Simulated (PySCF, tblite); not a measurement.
# C6H8F+: Lewis adducts, part 3 of 4

tblite 0.8.0 and PySCF 2.14.0. Atoms count from 0. The steps go on from the part before.

## Step 21: Relaxing the molecule with GFN2-xTB

This step treats C6H11FN+, `C#C[C@@](C)([NH3+])CCF`.

Job settings and geometry (Å):

```
{"job": {"kind": "relax", "xc": "GFN2-xTB", "basis": "xTB"}, "charge": 1, "multiplicity": 1}
C     -2.337400     0.614900    -1.542100
C     -1.416300     0.567800    -0.791100
C     -0.311500     0.502300     0.107500
C     -0.542600     0.611700     1.523800
C      1.015800     0.245200    -0.417300
C      1.305000    -1.277800    -0.380600
F      1.271900    -1.700500     0.904500
H     -3.184400     0.684900    -2.209600
H     -1.565100     0.784900     1.845200
H     -0.194200    -0.384500     1.948400
H      0.157900     1.316500     1.985100
H      1.769200     0.748200     0.187500
H      1.095800     0.564900    -1.462100
H      0.597100    -1.845500    -0.983300
H      2.322300    -1.403800    -0.776800
N     -0.893800    -0.884100     0.285900
H     -1.220100    -1.076600     1.211200
H     -1.684600    -1.089100    -0.349700
H     -0.211000    -1.613900     0.070200
```

What it wrote:

```text
step      E/eV     max force
  0    -691.77573    7.230
  1    -693.44003    3.804
  2    -694.52632    2.334
  3    -695.00278    4.324
  4    -695.10746    6.057
  5    -695.42837    1.247
  6    -695.65667    1.596
  7    -695.85847    2.369
  8    -696.01079    1.608
  9    -696.11914    0.726
 10    -696.20058    0.725
 11    -696.29013    0.677
 12    -696.36092    0.576
 13    -696.41661    0.527
 14    -696.46101    0.399
 15    -696.49809    0.491
 16    -696.53371    0.479
 17    -696.56239    0.362
 18    -696.58245    0.332
 19    -696.59723    0.291
 20    -696.61267    0.362
 21    -696.63120    0.355
 22    -696.65200    0.319
 23    -696.67302    0.374
 24    -696.69455    0.432
 25    -696.71661    0.694
 26    -696.73487    0.260
 27    -696.74649    0.806
 28    -696.75522    0.361
 29    -696.76194    0.189
 30    -696.76784    0.169
 31    -696.77504    0.203
 32    -696.78054    0.166
 33    -696.78515    0.138
 34    -696.78845    0.222
 35    -696.79135    0.142
 36    -696.79446    0.151
 37    -696.79807    0.153
 38    -696.80154    0.191
 39    -696.80468    0.259
 40    -696.80794    0.195
 41    -696.81200    0.278
 42    -696.81622    0.146
 43    -696.82053    0.159
 44    -696.82415    0.161
 45    -696.82797    0.157
 46    -696.83181    0.218
 47    -696.83708    0.279
 48    -696.84195    0.224
 49    -696.84560    0.149
 50    -696.84757    0.138
 51    -696.84974    0.204
 52    -696.85241    0.227
 53    -696.85469    0.189
 54    -696.85606    0.143
 55    -696.85708    0.093
 56    -696.85804    0.069
 57    -696.85899    0.069
 58    -696.85984    0.068
 59    -696.86055    0.060
 60    -696.86121    0.054
 61    -696.86188    0.075
 62    -696.86251    0.063
 63    -696.86292    0.067
 64    -696.86319    0.058
 65    -696.86341    0.040
 66    -696.86364    0.036
 67    -696.86390    0.032
 68    -696.86416    0.032
 69    -696.86439    0.030
 70    -696.86461    0.033
 71    -696.86485    0.034
 72    -696.86509    0.029
 73    -696.86530    0.031
 74    -696.86548    0.042
 75    -696.86564    0.040
 76    -696.86578    0.035
 77    -696.86589    0.023
 78    -696.86596    0.020
 79    -696.86604    0.018
 80    -696.86612    0.022
 81    -696.86618    0.014
 82    -696.86622    0.013
 83    -696.86624    0.012
 84    -696.86627    0.014
 85    -696.86630    0.013
 86    -696.86632    0.008
 87    -696.87267    0.383
 88    -696.87709    0.183
 89    -696.87844    0.480
 90    -696.87897    0.354
 91    -696.87989    0.054
 92    -696.88005    0.037
 93    -696.88034    0.062
 94    -696.88048    0.050
 95    -696.88072    0.036
 96    -696.88092    0.040
 97    -696.88114    0.044
 98    -696.88139    0.043
 99    -696.88177    0.059
100    -696.88240    0.085
101    -696.88345    0.114
102    -696.88525    0.136
103    -696.88842    0.165
104    -696.89306    0.292
105    -696.89993    0.310
106    -696.91035    0.298
107    -696.91003    0.642
108    -696.92242    0.295
109    -696.92861    0.270
110    -696.94969    0.417
111    -696.96038    0.255
112    -696.96962    0.280
113    -696.98437    0.388
114    -696.99385    0.242
115    -697.00307    0.262
116    -697.01108    0.334
117    -697.01999    0.256
118    -697.02397    0.131
119    -697.03023    0.213
120    -697.03317    0.192
121    -697.03635    0.088
122    -697.03796    0.100
123    -697.03979    0.106
124    -697.04110    0.110
125    -697.04252    0.082
126    -697.04382    0.087
127    -697.04503    0.082
128    -697.04610    0.102
129    -697.04706    0.074
130    -697.04784    0.054
131    -697.04857    0.070
132    -697.04954    0.086
133    -697.05107    0.124
134    -697.05327    0.114
135    -697.05565    0.093
136    -697.05737    0.106
137    -697.05857    0.105
138    -697.05965    0.092
139    -697.06096    0.071
140    -697.06203    0.077
141    -697.06290    0.079
142    -697.06364    0.075
143    -697.06431    0.053
144    -697.06485    0.056
145    -697.06534    0.056
146    -697.06591    0.068
147    -697.06676    0.066
148    -697.06780    0.079
149    -697.06871    0.069
150    -697.06948    0.068
151    -697.07046    0.063
152    -697.07148    0.078
153    -697.07247    0.068
154    -697.07310    0.091
155    -697.07371    0.068
156    -697.07437    0.058
157    -697.07551    0.060
158    -697.07609    0.062
159    -697.07679    0.058
160    -697.07735    0.060
161    -697.07792    0.055
162    -697.07847    0.083
163    -697.07900    0.057
164    -697.07964    0.048
165    -697.08001    0.045
166    -697.08041    0.045
167    -697.08070    0.047
168    -697.08107    0.049
169    -697.08152    0.060
170    -697.08194    0.057
171    -697.08225    0.039
172    -697.08249    0.035
173    -697.08273    0.032
174    -697.08294    0.030
175    -697.08307    0.024
176    -697.08314    0.021
177    -697.08320    0.022
178    -697.08326    0.015
179    -697.08330    0.009
```

Step by step: (not every step is listed)

```csv
step,energy from step 0 (eV),largest force (eV/Å)
0,0.0000,7.2296
1,-1.6643,3.8041
2,-2.7506,2.3341
3,-3.2271,4.3239
4,-3.3317,6.0569
5,-3.6526,1.2470
6,-3.8809,1.5965
7,-4.0827,2.3689
8,-4.2351,1.6075
24,-4.9188,0.4317
40,-5.0322,0.1945
56,-5.0823,0.0686
72,-5.0894,0.0295
88,-5.1014,0.1831
104,-5.1173,0.2918
120,-5.2574,0.1920
136,-5.2816,0.1057
152,-5.2957,0.0780
168,-5.3053,0.0486
174,-5.3072,0.0300
175,-5.3073,0.0240
176,-5.3074,0.0212
177,-5.3075,0.0217
178,-5.3075,0.0152
179,-5.3076,0.0094
```

Distances of close pairs at the start and the end, largest changes first:

```csv
bond,before (Å),after (Å),change (Å)
C2–C4,1.450,1.537,+0.087
C2–C3,1.439,1.524,+0.085
C3–H9,1.138,1.088,-0.050
C5–F6,1.353,1.386,+0.033
C0–H7,1.081,1.051,-0.030
C1–C2,1.426,1.454,+0.029
N15–H16,1.000,1.027,+0.027
C4–C5,1.551,1.525,-0.026
```

The end geometry stands in the next job.

## Step 22: Infrared spectrum with GFN2-xTB

Job settings and geometry (Å):

```
{"job": {"kind": "ir", "xc": "GFN2-xTB", "basis": "xTB"}, "charge": 1, "multiplicity": 1}
C     -1.964172     0.606874    -1.709040
C     -1.290936     0.330793    -0.758976
C     -0.470939     0.023283     0.402176
C     -0.688921     1.062378     1.496001
C      1.014458    -0.104739     0.026763
C      1.270848    -1.031730    -1.156496
F      0.791532    -2.298848    -0.863468
H     -2.552803     0.854972    -2.543514
H     -1.733655     1.096862     1.796865
H     -0.069515     0.852549     2.365057
H     -0.424692     2.048429     1.124017
H      1.578556    -0.450423     0.895691
H      1.390956     0.881470    -0.243809
H      0.748079    -0.703989    -2.058242
H      2.338901    -1.136208    -1.353483
N     -0.938467    -1.323027     0.944141
H     -1.958584    -1.326002     1.059567
H     -0.667305    -2.072054     0.282686
H     -0.496845    -1.516968     1.851225
```

What it wrote:

```text
mode    cm-1     km/mol
  1      59.8      9.09
  2     142.5      0.22
  3     165.2      8.22
  4     174.4      5.93
  5     213.8      5.59
  6     228.9     12.22
  7     260.3      4.90
  8     293.6      6.15
  9     356.9     27.78
 10     380.4      5.78
 11     447.2      3.94
 12     482.0      4.18
 13     556.9     27.88
 14     695.1     18.03
 15     701.6     13.31
 16     710.4      8.83
 17     824.0     17.47
 18     888.8     23.39
 19     892.0     14.67
 20     917.7     46.69
 21     969.4     21.28
 22     985.9     25.88
 23    1023.4      6.98
 24    1070.6     34.04
 25    1087.9    118.65
 26    1167.9     13.31
 27    1188.3     29.01
 28    1213.7     16.47
 29    1265.5     32.36
 30    1309.3      6.15
 31    1332.4     18.84
 32    1361.8    247.36
 33    1417.0     73.52
 34    1417.2     44.98
 35    1421.2     42.66
 36    1430.6     15.83
 37    1446.3     14.06
 38    1462.7     11.76
 39    1481.7     21.01
 40    2281.3      8.21
 41    2984.4      1.35
 42    2997.5     17.02
 43    3004.8      3.32
 44    3032.2      0.24
 45    3047.6     11.09
 46    3052.3      8.23
 47    3077.5      0.19
 48    3135.7    244.25
 49    3257.8     45.85
 50    3270.8     49.31
 51    3380.7     48.95
ZPE 418.496  H(298)-E 446.515  G(298)-E 330.228 kJ/mol  S 390.03 J/(mol K)
```

Which atoms move in the most intense modes:

```csv
cm⁻¹,km/mol,atoms
918,46.7,"H17 31 %, H18 21 %, N15 13 %"
1088,118.7,"C2 32 %, H10 14 %, C5 12 %, C4 11 %"
1362,247.4,"H17 37 %, H16 24 %, H18 22 %, N15 14 %"
1417,73.5,"H17 39 %, H16 37 %, H18 13 %"
3136,244.2,H17 93 %
3258,45.9,H18 94 %
3271,49.3,H16 94 %
3381,49.0,"H7 86 %, C0 13 %"
```

## Step 23: Relaxing the molecule at PBE0-D3(BJ)/def2-SVP

This step treats C6H11FN+, `C#C[C@@](C)([NH3+])CCF`.

Settings changed since step 22:

```diff
@@ -1,2 +1,2 @@
-{"job": {"kind": "ir", "xc": "GFN2-xTB", "basis": "xTB"}, "charge": 1, "multiplicity": 1}
+{"job": {"xc": "PBE0", "basis": "def2-SVP", "d3": "d3bj", "grid": 1, "kind": "geom"}, "charge": 1, "multiplicity": 1}
 C     -1.964172     0.606874    -1.709040
```

What it wrote:

```text
step   0  E = -388.83079087  max force = 0.017775
step   1  E = -388.83310733  max force = 0.002991
step   2  E = -388.83316452  max force = 0.000393
step   3  E = -388.83316705  max force = 0.000301
optimisation converged
```

It took 49 s on 1 thread of Arm Neoverse V1, shared host; peak memory 0.74 GiB.

The steps of the relaxation:

```csv
step,energy from step 0 (eV),largest force component (eV/Å)
0,0.0000,0.9140
1,-0.0630,0.1538
2,-0.0646,0.0202
3,-0.0647,0.0155
```

Distances of close pairs at the start and the end, largest changes first:

```csv
bond,before (Å),after (Å),change (Å)
C0–H7,1.051,1.078,+0.027
C4–C5,1.525,1.511,-0.014
C3–H9,1.088,1.101,+0.014
C5–F6,1.386,1.399,+0.013
C0–C1,1.197,1.209,+0.013
C3–H8,1.088,1.100,+0.012
C4–H11,1.092,1.104,+0.011
C3–H10,1.087,1.098,+0.011
```

The final coordinates are the input of the step that follows.

```csv
at the end point,value
point group (found at 0.08 Å tolerance),C1
"rotational constants (GHz, main isotopes)","2.495, 1.627, 1.364"
```

## Step 24: Single point (C₆H₁₁FN+): wB97X-D3(BJ)/ma-def2-SVP

Geometry: PBE0-D3(BJ)/def2-SVP.

Job settings and geometry (Å):

```
{"job": {"kind": "sp", "xc": "wB97X", "basis": "ma-def2-SVP", "d3": "d3bj", "grid": 2}, "charge": 1, "multiplicity": 1}
C     -1.985555     0.607389    -1.739004
C     -1.301793     0.343399    -0.777148
C     -0.476579     0.044387     0.391758
C     -0.685539     1.071018     1.500672
C      1.009971    -0.107203     0.023226
C      1.290812    -1.062121    -1.113618
F      0.784366    -2.325005    -0.786297
H     -2.594565     0.851196    -2.594361
H     -1.741087     1.122711     1.805193
H     -0.059487     0.838060     2.376251
H     -0.398923     2.064276     1.131368
H      1.572604    -0.405306     0.924517
H      1.382608     0.889207    -0.258246
H      0.804124    -0.745125    -2.047849
H      2.371465    -1.169605    -1.281218
N     -0.950459    -1.313541     0.913020
H     -1.972521    -1.337806     1.008349
H     -0.636690    -2.045710     0.246999
H     -0.531904    -1.524701     1.826991
```

What it wrote:

```text
coarse grid: 15488 points
cycle   1  E = -389.2773096031  dE =  1.470e+00  |g| = 6.461e-01  |ddm| = 7.351e+00
cycle   2  E = -389.3103753186  dE = -3.307e-02  |g| = 6.239e-01  |ddm| = 3.822e+00
cycle   3  E = -389.3827892995  dE = -7.241e-02  |g| = 8.973e-02  |ddm| = 1.298e+00
cycle   4  E = -389.3841468579  dE = -1.358e-03  |g| = 5.015e-02  |ddm| = 2.929e-01
cycle   5  E = -389.3847160943  dE = -5.692e-04  |g| = 1.137e-02  |ddm| = 9.850e-02
cycle   6  E = -389.3847441328  dE = -2.804e-05  |g| = 4.028e-03  |ddm| = 3.115e-02
cycle   7  E = -389.3847478241  dE = -3.691e-06  |g| = 7.120e-04  |ddm| = 1.561e-02
final grid: 148936 points
cycle   8  E = -389.4298743273  dE = -3.373e-05  |g| = 2.738e-03  |ddm| = 1.040e-01
cycle   9  E = -389.4298757117  dE = -1.384e-06  |g| = 1.701e-03  |ddm| = 1.698e-02
cycle  10  E = -389.4298762917  dE = -5.800e-07  |g| = 3.435e-04  |ddm| = 2.804e-03
cycle  11  E = -389.4298763157  dE = -2.408e-08  |g| = 1.881e-04  |ddm| = 1.952e-03
cycle  12  E = -389.4298763234  dE = -7.621e-09  |g| = 3.185e-05  |ddm| = 4.793e-04
converged SCF energy = -389.4298763234
```

Wall time 14 s (1 thread of Arm Neoverse V1, shared host); peak memory 0.96 GiB.

## Step 25: Single point (NH₃): wB97X-D3(BJ)/ma-def2-SVP

Geometry: PBE0-D3(BJ)/def2-SVP.

Job settings and geometry (Å):

```
{"job": {"kind": "sp", "xc": "wB97X", "basis": "ma-def2-SVP", "d3": "d3bj", "grid": 2}, "charge": 0, "multiplicity": 1}
N      0.010296    -0.007055     0.292197
H     -0.572889    -0.731944    -0.125557
H     -0.345204     0.872398    -0.082311
H      0.930710    -0.126319    -0.130522
```

What it wrote:

```text
coarse grid: 2928 points
cycle   1  E = -56.5210625173  dE = -1.441e-01  |g| = 2.802e-01  |ddm| = 1.544e+00
cycle   2  E = -56.5305505828  dE = -9.488e-03  |g| = 2.204e-01  |ddm| = 3.732e-01
cycle   3  E = -56.5403482339  dE = -9.798e-03  |g| = 2.294e-02  |ddm| = 1.446e-01
cycle   4  E = -56.5404865666  dE = -1.383e-04  |g| = 4.807e-03  |ddm| = 2.092e-02
cycle   5  E = -56.5404978156  dE = -1.125e-05  |g| = 6.579e-04  |ddm| = 9.100e-03
cycle   6  E = -56.5404981483  dE = -3.327e-07  |g| = 9.611e-05  |ddm| = 2.169e-03
final grid: 27112 points
cycle   7  E = -56.5403597081  dE = -4.580e-06  |g| = 1.865e-03  |ddm| = 4.276e-03
cycle   8  E = -56.5403599580  dE = -2.499e-07  |g| = 1.704e-03  |ddm| = 2.248e-03
cycle   9  E = -56.5403605498  dE = -5.918e-07  |g| = 8.305e-05  |ddm| = 1.026e-03
cycle  10  E = -56.5403605553  dE = -5.509e-09  |g| = 1.994e-05  |ddm| = 1.472e-04
converged SCF energy = -56.5403605553
```

Wall time 0.22 s (1 thread of Arm Neoverse V1, shared host).

## Step 26: Single point (C₆H₁₁FN+): wB97X-D3(BJ)/ma-def2-SVP in dichloromethane

Geometry: PBE0-D3(BJ)/def2-SVP.

Job settings and geometry (Å):

```
{"job": {"kind": "sp", "xc": "wB97X", "basis": "ma-def2-SVP", "d3": "d3bj", "grid": 2, "solvent": "dichloromethane"}, "charge": 1, "multiplicity": 1}
C     -1.985555     0.607389    -1.739004
C     -1.301793     0.343399    -0.777148
C     -0.476579     0.044387     0.391758
C     -0.685539     1.071018     1.500672
C      1.009971    -0.107203     0.023226
C      1.290812    -1.062121    -1.113618
F      0.784366    -2.325005    -0.786297
H     -2.594565     0.851196    -2.594361
H     -1.741087     1.122711     1.805193
H     -0.059487     0.838060     2.376251
H     -0.398923     2.064276     1.131368
H      1.572604    -0.405306     0.924517
H      1.382608     0.889207    -0.258246
H      0.804124    -0.745125    -2.047849
H      2.371465    -1.169605    -1.281218
N     -0.950459    -1.313541     0.913020
H     -1.972521    -1.337806     1.008349
H     -0.636690    -2.045710     0.246999
H     -0.531904    -1.524701     1.826991
```

What it wrote:

```text
final grid: 148936 points
cycle   1  E = -389.5188105047  dE = -2.005e-03  |g| = 3.573e-02  |ddm| = 8.860e-01
cycle   2  E = -389.5188658993  dE = -5.539e-05  |g| = 3.613e-02  |ddm| = 1.870e-01
cycle   3  E = -389.5191800017  dE = -3.141e-04  |g| = 5.705e-03  |ddm| = 6.380e-02
cycle   4  E = -389.5191914924  dE = -1.149e-05  |g| = 1.888e-03  |ddm| = 3.476e-02
cycle   5  E = -389.5191927501  dE = -1.258e-06  |g| = 5.594e-04  |ddm| = 1.144e-02
cycle   6  E = -389.5191928489  dE = -9.875e-08  |g| = 1.500e-04  |ddm| = 2.229e-03
cycle   7  E = -389.5191928601  dE = -1.117e-08  |g| = 7.219e-05  |ddm| = 7.072e-04
cycle   8  E = -389.5191928633  dE = -3.216e-09  |g| = 2.417e-05  |ddm| = 3.186e-04
converged SCF energy = -389.5191928633
```

Wall time 15 s (1 thread of Arm Neoverse V1, shared host); peak memory 1.2 GiB.

## Step 27: Single point (NH3): wB97X-D3(BJ)/ma-def2-SVP in dichloromethane

Geometry: PBE0-D3(BJ)/def2-SVP.

Job settings and geometry (Å):

```
{"job": {"kind": "sp", "xc": "wB97X", "basis": "ma-def2-SVP", "d3": "d3bj", "grid": 2, "solvent": "dichloromethane"}, "charge": 0, "multiplicity": 1}
N      0.010296    -0.007055     0.292197
H     -0.572889    -0.731944    -0.125557
H     -0.345204     0.872398    -0.082311
H      0.930710    -0.126319    -0.130522
```

What it wrote:

```text
final grid: 27112 points
cycle   1  E = -56.5478354731  dE = -6.984e-04  |g| = 1.447e-02  |ddm| = 1.122e-01
cycle   2  E = -56.5479246056  dE = -8.913e-05  |g| = 1.018e-02  |ddm| = 3.709e-02
cycle   3  E = -56.5479537950  dE = -2.919e-05  |g| = 2.887e-03  |ddm| = 1.140e-02
cycle   4  E = -56.5479623725  dE = -8.578e-06  |g| = 5.015e-04  |ddm| = 1.394e-02
cycle   5  E = -56.5479627248  dE = -3.523e-07  |g| = 1.142e-04  |ddm| = 2.706e-03
cycle   6  E = -56.5479627405  dE = -1.562e-08  |g| = 1.708e-05  |ddm| = 5.631e-04
cycle   7  E = -56.5479627407  dE = -2.944e-10  |g| = 1.649e-06  |ddm| = 5.704e-05
converged SCF energy = -56.5479627407
```

Run time: 0.29 s. Hardware: 1 thread of Arm Neoverse V1, shared host.

(Part 3 of 4 ends here.)
